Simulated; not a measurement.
# BF2: a trial structure relaxed, part 2 of 2

Where does BF2 go from the start given, LaI2 type (I4/mmm, No. 139)?

DFT PBE, scalar-relativistic, plane waves, PAW. The steps go on from the part before.

### 4 Relaxing cell and atoms (candidate A)

input.yaml reads:

```yaml
crystal:
  lattice:
    - [-1.2496654522, 1.2496654522, 5.5820440985]
    - [1.2496654522, -1.2496654522, 5.5820440985]
    - [1.2496654522, 1.2496654522, -5.5820440985]
  atoms:
    - { symbol: B, position: [0.0, 0.0, 0.0] }
    - { symbol: F, position: [0.4017962544, 0.4017962544, 0.0] }
    - { symbol: F, position: [0.5982037456, 0.5982037456, 0.0] }
basis:
  ecutwfc: 420
kpoints:
  mp_grid: { grid: [26, 26, 26] }
hamiltonian:
  xc: pbe
scf:
  occupations: { method: gaussian, width: 0.1 }
output:
  forces: true
  stress: true
  eigenvalues: true
relax:
  adjacent_minimum: "off"
  f_tol: 0.01
  max_steps: 80
  cell: { stress_tol: 0.05 }
```

Command:

```
dft run input.yaml --threads 1 --pin off --max-ram 2560MiB --backend cpu --events-out ev --progress --plain --runs-dir out
```

Standard output:

```text
Warning: RAYON_NUM_THREADS=1 ignored (pool sized by the plan → 1); use --threads N
basis.fft_grid_basis auto: the FFT boxes are laid along the combinations [[1, 0, 1], [0, 1, 1], [0, 0, 1]] of the cell's own vectors, 2.499, 2.499 and 5.855 Å long. The dense box has 18×18×40 points. Along the cell's own vectors, as sized, it would have 40×40×40, 4.94 times as many. Of the 16 symmetry operations that the crystal satisfies within crystal.symmetry.tolerance (time reversal apart; of a slab, those that keep its plane) the dense box along the cell's own vectors carries 16, and the one as laid loses 12 of those. basis.fft_grid_basis: typed keeps the cell's own vectors: state it where this run's energies or levels are differenced outside the engine with another run's, or held beside a run that keeps those vectors.
Engine: dft, aarch64-unknown-linux-gnu
Pseudopotentials: kind: paw
Pseudopotential: B, paw, valence charge 3, recommended cutoff 420 eV (normal), B.paw
Pseudopotential: F, paw, valence charge 7, recommended cutoff 420 eV (normal), F.paw
Functional definition: PBE
  parameter kappa = 0.804
  parameter beta = 0.06672455060314922
  exchange = pbe_x(kappa = kappa, mu = beta*pi^2/3)
  correlation = pbe_c(beta = beta)
Crystal: 3 atoms, lattice volume = 34.869 Å³
Basis set: ecut = 420 eV, 675 PW (Γ), FFT grids on a1+a3, a2+a3, a3, exchange–correlation on 36×36×80 points (8 copies of the dense FFT grid, shifted against one another)
Bands: 13, of which v1, the nominal top of the filled ones, is band 9 counted from 1 (8 counted from 0)
Symmetry: 16 space group operations
Space group: I4/mmm (ITA 139), of the structure as read, at distance tolerance 3.3e-5 Å
k-points: 1330 of 17576
Non-local potential: B, projectors of the file, l = 0: 2, l = 1: 2, l = 2: 1
Non-local potential: F, projectors of the file, l = 0: 2, l = 1: 2, l = 2: 1
PAW form: soft (Blöchl's): semilocal exchange-correlation on the pseudo side does not see the compensation charge
PAW one-centre angular grid: B, 110 points (default); XC on 64 Gauss nodes
PAW one-centre angular grid: F, 110 points (default); XC on 64 Gauss nodes
Initial density: superposition of atomic densities (neutral atoms: chi_scale 0, normalization atom), corrected by the library's trained network
Initial wavefunctions: pseudopotential atomic-orbital guess
Functional: x = pbe(κ = 0.804, μ = 0.2195149727645171), c = pbe(β = 0.06672455060314922)
SCF iter   1: F=—  HF=-1766.897867 eV  |F-HF|=—  |Δ(HF+E_count)|=         —  Δρ=9.41e-3  dr2=2.00e-2  ethr=1.77e-3  ⟨swp⟩=5.9  Hψ=94757  notcnv=0
preconditioner: auto → LDOS  [metal: Δε(μ)=0.002 eV  Ē_g=14.854 eV  σ=0.100 eV  W_gap=0.01  n_scr=4 (ndim 8)  ℏωp=25.9 eV  f_vac=0.241  D(μ)=1.33/eV (n_scr^D=12)  β→1.0]
SCF iter   2: F=—  HF=-1766.894672 eV  |F-HF|=—  |Δ(HF+E_count)|=   3.19e-3  Δρ=2.42e-3  dr2=2.43e-3  ethr=1.18e-4  ⟨swp⟩=2.4  Hψ=33528  notcnv=0  defer=86
SCF iter   3: F=—  HF=-1766.894282 eV  |F-HF|=—  |Δ(HF+E_count)|=   3.90e-4  Δρ=1.70e-3  dr2=8.55e-4  ethr=1.43e-5  ⟨swp⟩=2.1  Hψ=24737  notcnv=0  defer=86
SCF iter   4: F=—  HF=-1766.894103 eV  |F-HF|=—  |Δ(HF+E_count)|=   1.79e-4  Δρ=3.18e-4  dr2=1.78e-5  ethr=5.03e-6  ⟨swp⟩=2.3  Hψ=26290  notcnv=0  defer=86
SCF iter   5: F=—  HF=-1766.893970 eV  |F-HF|=—  |Δ(HF+E_count)|=   1.33e-4  Δρ=5.42e-5  dr2=8.76e-7  ethr=1.05e-7  ⟨swp⟩=2.0  Hψ=27257  notcnv=0  defer=86
SCF iter   6: F=-1766.893970 eV  HF=-1766.893970 eV  |F-HF|=2.57e-9  |Δ(HF+E_count)|=   2.69e-7  Δρ=8.80e-6  dr2=2.17e-8  ethr=5.88e-10  ⟨swp⟩=7.1  Hψ=90332  notcnv=0
SCF 1 converged in 6 iterations: F = -1766.893970 eV  dr2 = 2.17e-8
relax step   1: F+E_penalty+E_count = -1766.89397044 eV  Δ(F+E_penalty+E_count) = +0.000e0 eV  max|allowed force component| = 4.377e-2 eV/Å  Δτ_max = 0.0000 Å  P = +0.017 GPa  Ω = 34.869 Å³  (6 SCF iters, dr2 threshold 1.00e-7 eV, accepted)
Crystal: 3 atoms, lattice volume = 34.981 Å³
Basis set: ecut = 420 eV, 699 PW (Γ), FFT grids on a1+a3, a2+a3, a3, exchange–correlation on 36×36×80 points (8 copies of the dense FFT grid, shifted against one another)
Initial density: handed on by an earlier stage of this run
Initial wavefunctions: those handed on with the density
iter 1 solved again at ethr=4.31e-7 eV; its pass at ethr=3.10e-3 eV (dr2=7.32e-5 eV) is discarded
SCF iter   1: F=—  HF=-1766.893718 eV  |F-HF|=—  |Δ(HF+E_count)|=         —  Δρ=7.09e-4  dr2=6.96e-5  ethr=4.31e-7  ⟨swp⟩=2.0  Hψ=111170  notcnv=0
preconditioner: auto → LDOS  [metal: Δε(μ)=0.011 eV  Ē_g=14.936 eV  σ=0.100 eV  W_gap=0.06  n_scr=4 (ndim 8)  ℏωp=25.9 eV  f_vac=0.241  D(μ)=1.31/eV (n_scr^D=12)  β→1.0]
SCF iter   2: F=—  HF=-1766.893578 eV  |F-HF|=—  |Δ(HF+E_count)|=   1.39e-4  Δρ=1.87e-4  dr2=8.66e-6  ethr=4.10e-7  ⟨swp⟩=2.0  Hψ=25961  notcnv=0
SCF iter   3: F=—  HF=-1766.893575 eV  |F-HF|=—  |Δ(HF+E_count)|=   3.18e-6  Δρ=5.26e-5  dr2=1.36e-6  ethr=5.09e-8  ⟨swp⟩=2.0  Hψ=25984  notcnv=0
SCF iter   4: F=-1766.893575 eV  HF=-1766.893575 eV  |F-HF|=1.96e-7  |Δ(HF+E_count)|=   2.88e-7  Δρ=2.23e-5  dr2=2.49e-7  ethr=1.76e-9  ⟨swp⟩=5.1  Hψ=77843  notcnv=0
SCF 2 converged in 4 iterations: F = -1766.893575 eV  dr2 = 2.49e-7
relax step   2: F+E_penalty+E_count = -1766.89357484 eV  Δ(F+E_penalty+E_count) = +3.956e-4 eV  max|allowed force component| = 2.577e-2 eV/Å  Δτ_max = 0.0046 Å  P = -0.031 GPa  Ω = 34.981 Å³  energy of the carried Pulay correction = -4.987e-4 eV  (4 SCF iters, dr2 threshold 3.00e-7 eV, accepted)
Crystal: 3 atoms, lattice volume = 34.932 Å³
Basis set: ecut = 420 eV, 691 PW (Γ), FFT grids on a1+a3, a2+a3, a3, exchange–correlation on 36×36×80 points (8 copies of the dense FFT grid, shifted against one another)
iter 1 solved again at ethr=5.64e-8 eV; its pass at ethr=3.10e-3 eV (dr2=9.59e-6 eV) is discarded
SCF iter   1: F=—  HF=-1766.893986 eV  |F-HF|=—  |Δ(HF+E_count)|=         —  Δρ=2.77e-4  dr2=8.73e-6  ethr=5.64e-8  ⟨swp⟩=2.0  Hψ=109835  notcnv=0
preconditioner: auto → LDOS  [metal: Δε(μ)=0.011 eV  Ē_g=14.939 eV  σ=0.100 eV  W_gap=0.06  n_scr=4 (ndim 8)  ℏωp=25.9 eV  f_vac=0.240  D(μ)=1.32/eV (n_scr^D=12)  β→1.0]
SCF iter   2: F=—  HF=-1766.893858 eV  |F-HF|=—  |Δ(HF+E_count)|=   1.28e-4  Δρ=6.79e-5  dr2=1.10e-6  ethr=5.14e-8  ⟨swp⟩=2.0  Hψ=26417  notcnv=0
SCF iter   3: F=-1766.893858 eV  HF=-1766.893858 eV  |F-HF|=8.10e-8  |Δ(HF+E_count)|=   4.17e-7  Δρ=1.42e-5  dr2=9.94e-8  ethr=8.53e-10  ⟨swp⟩=6.1  Hψ=87670  notcnv=0
SCF 3 converged in 3 iterations: F = -1766.893858 eV  dr2 = 9.94e-8
relax step   3: F+E_penalty+E_count = -1766.89385763 eV  Δ(F+E_penalty+E_count) = -2.828e-4 eV  max|allowed force component| = 2.996e-4 eV/Å  Δτ_max = 0.0019 Å  P = -0.007 GPa  Ω = 34.932 Å³  energy of the carried Pulay correction = -2.814e-4 eV  (3 SCF iters, dr2 threshold 1.45e-7 eV, accepted)
Initial wavefunctions: pseudopotential atomic-orbital guess (no wavefunctions were taken with the density)
iter 1 solved again at ethr=3.57e-8 eV; its pass at ethr=3.10e-3 eV (dr2=6.07e-6 eV) is discarded
SCF iter   1: F=—  HF=-1766.894224 eV  |F-HF|=—  |Δ(HF+E_count)|=         —  Δρ=4.78e-5  dr2=1.02e-7  ethr=3.57e-8  ⟨swp⟩=4.2  Hψ=154517  notcnv=0
SCF iter   2: F=—  HF=-1766.894134 eV  |F-HF|=—  |Δ(HF+E_count)|=   9.05e-5  Δρ=1.69e-5  dr2=5.41e-8  ethr=5.98e-10  ⟨swp⟩=2.2  Hψ=29499  notcnv=0
SCF iter   3: F=—  HF=-1766.894134 eV  |F-HF|=—  |Δ(HF+E_count)|=   2.76e-8  Δρ=5.17e-6  dr2=9.93e-9  ethr=3.18e-10  ⟨swp⟩=2.6  Hψ=29297  notcnv=0
SCF iter   4: F=—  HF=-1766.894134 eV  |F-HF|=—  |Δ(HF+E_count)|=   2.58e-8  Δρ=1.73e-6  dr2=5.51e-10  ethr=5.84e-11  ⟨swp⟩=2.3  Hψ=25354  notcnv=0
SCF iter   5: F=—  HF=-1766.894134 eV  |F-HF|=—  |Δ(HF+E_count)|=   2.50e-9  Δρ=4.13e-7  dr2=5.04e-11  ethr=3.24e-12  ⟨swp⟩=2.8  Hψ=28855  notcnv=0
SCF iter   6: F=-1766.894134 eV  HF=-1766.894134 eV  |F-HF|=6.82e-13  |Δ(HF+E_count)|=  5.98e-11  Δρ=4.54e-8  dr2=6.52e-13  ethr=1.00e-12  ⟨swp⟩=6.6  Hψ=80355  notcnv=0
SCF 4 converged in 6 iterations: F = -1766.894134 eV  dr2 = 6.52e-13
relax step   4: F+E_penalty+E_count = -1766.89413381 eV  Δ(F+E_penalty+E_count) = -2.762e-4 eV  max|allowed force component| = 3.957e-4 eV/Å  Δτ_max = 0.0000 Å  P = +0.011 GPa  Ω = 34.932 Å³  stress off target by 3.68e-2 GPa  SCF on the basis re-selected at this cell (its energy is not comparable with the rows above)  (6 SCF iters)
basis re-selected at this cell: Δ(F+E_penalty+E_count) = -2.762e-4 eV, ΔP = +0.018 GPa vs the last step (what re-selecting the basis moved, of the pressure what is left beyond the Pulay correction that the steps carried, after the strain that the cell walked since its last selection, with what the two solves' SCF thresholds leave and, on support functions, any second-order correction that the steps lacked; it is no measure of the basis error at this ecutwfc). This SCF's stress stands 3.68e-2 GPa from its target on what of the cell is left free (relax.cell.stress_tol is 5.00e-2 GPa) and its largest allowed force component is 3.96e-4 eV/Å (relax.f_tol is 1.00e-2 eV/Å): within both
SCF converged after 6 iterations
Free energy (F): -1766.894134 eV
Harris-Foulkes:  -1766.894134 eV  (|F-HF|=6.82e-13)
Internal energy: -1766.887538 eV  (E = F + TS)
E sigma→0 (E₀):  -1766.890836 eV
Entropy (-TS):   -0.006596 eV (-2.199 meV/atom)
Fermi energy:    2.977609 eV
--- Per-component energies (eV) ---
  E_band       = -117.854251
  E_kinetic    = 443.522018
  E_local      = -1507.991835  (includes V_loc(G=0)·N_el)
  E_nonlocal   = 161.779211
  E_hartree    = 576.658585
  E_xc         = -186.725301
  E_vxc        = -236.256220  (∫ρ·V_xc dr)
  E_paw        = -477.359513  (= ΣΔE_a)
  E_vpaw       = -132.228615  (= ΣTr[D̂ρ^β])
  E_aug_tail   = 0.004026  (compensation charges beyond the density's cutoff)
  E_ewald      = -776.774729
  E_smearing   = -0.006596  (= −TS)
  E_closure    = 0.000000  (closes the sum)
  Σ components = -1766.894134   (vs F -1766.894134, Δ=0.00e0)
--- Forces (eV/Å), atoms counted from 1 ---
  atom   1  B      0.00000000     0.00000000    -0.00000000
  atom   2  F      0.00000000    -0.00000000     0.00039574
  atom   3  F      0.00000000     0.00000000    -0.00039574
  max |Σ_I F_I| component: 5.42e-20 eV/Å
--- Stress (GPa, compression-positive) ---
       -0.002184      -0.000000       0.000000
       -0.000000      -0.002184       0.000000
        0.000000       0.000000       0.036796
  P = ⅓ Tr σ = 0.0108 GPa (0.108 kbar)
--- Band table (eV; the first three rows and the last of 1330) ---
  k-point 0: bands = ["-22.2391", "-21.1229", "-6.0895", "-1.8863", "-1.8863", "-1.1633", "-1.0023", "-1.0023", "0.9099", "4.8878", "9.4899", "9.4899", "10.4904"]
  k-point 1: bands = ["-22.2181", "-21.1063", "-6.0777", "-2.0228", "-1.9437", "-1.2078", "-1.0448", "-1.0355", "1.0791", "5.0130", "9.3420", "9.3908", "10.5673"]
  k-point 2: bands = ["-22.1564", "-21.0577", "-6.0447", "-2.3402", "-2.1108", "-1.4360", "-1.1329", "-1.0460", "1.4917", "5.3475", "8.9628", "9.1457", "10.7449"]
  k-point 1329: bands = ["-22.2272", "-21.1391", "-5.9931", "-1.8920", "-1.8920", "-1.4683", "-0.9949", "-0.9949", "1.1999", "4.6536", "9.4882", "9.4882", "11.0147"]
--- Relaxed structure (3 steps of the walk, 3 accepted, 1 SCFs on fresh bases) ---
  F+E_penalty+E_count = -1766.89413381 eV   max|allowed force component| = 3.957e-4 eV/Å   (the final SCF, on the basis selected at the relaxed cell)
  cell:  # Å, volume = 34.9320 Å³
    - [-1.2508185740924116, 1.2508185740924116, 5.581809621214581]
    - [1.2508185740924116, -1.2508185740924116, 5.581809621214581]
    - [1.2508185740924116, 1.2508185740924116, -5.581809621214581]
  atoms:
    - { symbol: B, position: [2.589737506795763e-20, 2.589737506795763e-20, 1.7245199286845789e-37] }
    - { symbol: F, position: [0.4020380796832471, 0.4020380796832471, -9.782132229865146e-37] }
    - { symbol: F, position: [0.597961920316753, 0.597961920316753, -1.5064901781013238e-36] }
```

Run time: 4 min. Hardware: 1 thread of Arm Neoverse N1, shared host; peak memory 0.83 GiB.

Step by step:

| step | E - E(step 1) (eV/cell) | largest force component (eV/Å) | pressure (GPa) | volume (Å³) |
| --- | --- | --- | --- | --- |
| 1 | 0.0000 | 0.0438 | 0.02 | 34.87 |
| 2 | 0.0004 | 0.0258 | -0.03 | 34.98 |
| 3 | 0.0001 | 0.0003 | -0.01 | 34.93 |
| 4 | -0.0002 | 0.0004 | 0.01 | 34.93 |

Step 1 is the start. Step 4 repeats the geometry before it on a plane-wave basis chosen anew for that cell, so its energy need not be comparable with the rows above.

Lengths and angles in the start's conventional setting:

|  | before | after | change |
| --- | --- | --- | --- |
| a (Å) | 2.499 | 2.502 | +0.1 % |
| b (Å) | 2.499 | 2.502 | +0.1 % |
| c (Å) | 11.164 | 11.164 | 0.0 % |
| volume (Å³/atom) | 11.62 | 11.64 | +0.2 % |
| shortest distance (Å) | 2.080 | 2.080 | 0.0 % |
| space group (0.01 Å) | I4/mmm | I4/mmm | same |

The run keeps the 16 symmetry operations of the start, so it could not have lowered the symmetry.

### 5 Changed: occupations.method tetrahedron, n_extra_bands 4, width left out

input.yaml reads:

```yaml
crystal:
  lattice:
    - [-1.2508185741, 1.2508185741, 5.5818096212]
    - [1.2508185741, -1.2508185741, 5.5818096212]
    - [1.2508185741, 1.2508185741, -5.5818096212]
  atoms:
    - { symbol: B, position: [0.0, 0.0, 0.0] }
    - { symbol: F, position: [0.4020380797, 0.4020380797, 0.0] }
    - { symbol: F, position: [0.5979619203, 0.5979619203, 0.0] }
basis:
  ecutwfc: 420
kpoints:
  mp_grid: { grid: [26, 26, 26] }
hamiltonian:
  xc: pbe
scf:
  occupations: { method: tetrahedron }
  n_extra_bands: 4
output:
  forces: true
  eigenvalues: true
  stress: true
```

Command:

```
dft run input.yaml --threads 1 --pin off --max-ram 2560MiB --backend cpu --events-out ev --progress --plain --runs-dir out
```

Standard output, shortened:

```text
Warning: output.forces, output.stress, relax.cell or npt_langevin: where a Kohn–Sham band that disperses or a degenerate level is filled in part under the method tetrahedron, the forces or the stress that this run publishes need not agree with its energy (scf.occupations.method in the [...]
Warning: RAYON_NUM_THREADS=1 ignored (pool sized by the plan → 1); use --threads N
[...]
scf.n_extra_bands = 4 over 9 filled bands (N_el = 17.0): the run solves 13 bands
[...]
Pseudopotentials: kind: paw
Pseudopotential: B, paw, valence charge 3, recommended cutoff 420 eV (normal), B.paw
Pseudopotential: F, paw, valence charge 7, recommended cutoff 420 eV (normal), F.paw
Functional definition: PBE
[...]
Crystal: 3 atoms, lattice volume = 34.932 Å³
Basis set: ecut = 420 eV, 691 PW (Γ), FFT grids on a1+a3, a2+a3, a3, exchange–correlation on 36×36×80 points (8 copies of the dense FFT grid, shifted against one another)
Bands: 13, of which v1, the nominal top of the filled ones, is band 9 counted from 1 (8 counted from 0)
Symmetry: 16 space group operations
[...]
SCF iter   6: F=-1766.890969 eV  HF=-1766.890969 eV  |F-HF|=9.77e-9  |Δ(HF+E_count)|=   6.52e-9  Δρ=5.23e-6  dr2=1.47e-8  ethr=4.47e-10  ⟨swp⟩=3.0  Hψ=71382  notcnv=0
[...]
SCF converged after 6 iterations
Stability not checked: this state was not tested for a lower state beside it, because cold or Methfessel-Paxton smearing, or corrected tetrahedra, fill the levels in a way that the test cannot read (fill_not_monotonic; see scf.lower_state_search)
Free energy (F): -1766.890969 eV
[...]
E sigma→0 (E₀):  -1766.890969 eV
Fermi energy:    2.978142 eV
[...]
--- Forces (eV/Å), atoms counted from 1 ---
  atom   1  B     -0.00000000     0.00000000    -0.00000000
  atom   2  F      0.00000000    -0.00000000     0.00763763
  atom   3  F      0.00000000    -0.00000000    -0.00763763
[...]
--- Stress (GPa, compression-positive) ---
        0.012734       0.000000       0.000000
        0.000000       0.012734       0.000000
       -0.000000       0.000000      -0.034610
  P = ⅓ Tr σ = -0.0030 GPa (-0.030 kbar)
--- Band table (eV; the first three rows and the last of 1330) ---
  k-point 0: bands = ["-22.2399", "-21.1238", "-6.0897", "-1.8871", "-1.8871", "-1.1642", "-1.0033", "-1.0033", "0.9099", "4.8885", "9.4908", "9.4908", "10.4900"]
[...]
```

It took 58 s on 1 thread of Arm Neoverse N1, shared host; peak memory 0.74 GiB.

| run | ending | energy change | pressure (GPa) | gap (eV) | force (eV/Å) | cycles | time |
| --- | --- | --- | --- | --- | --- | --- | --- |
| step 4 | converged | 0 | 0.0 | 0.00 | 0.00 | - | 4 min |
| variant | converged | 0.0 meV/atom (σ→0) | 0.0 | 0.00 | 0.01 | 6 | 58 s |

Changing the smearing leaves the energy as it was (0.0 meV/atom).

### 6 What came out

The summary covers parts 1 to 2.

Formation energies count from the elements, computed with the same settings in runs not shown here.

Rows marked E are candidates relaxed earlier by the same steps.

| candidate | start | space group at the end | atoms | volume (Å³/atom) | energy above the lowest (meV/atom) | gap on the mesh (eV) | formation energy (eV/atom) | largest moment (μB) |
| --- | --- | --- | --- | --- | --- | --- | --- | --- |
| E1 | fluorite type (Fm-3m, No. 225) | Fm-3m | 3 | 9.36 | 0.0 | 0.00 | -0.059 | 0.29 |
| A | LaI2 type (I4/mmm, No. 139) | I4/mmm | 3 | 11.64 | 129.2 | 0.00 | +0.070 | 0.00 |

**Reading.** The lowest is E1, in Fm-3m; A follows 129 meV/atom higher. The ranking holds among these candidates alone. With -0.06 eV/atom the lowest lies under the elements, which doesn't yet make it stable against other compounds of them. 
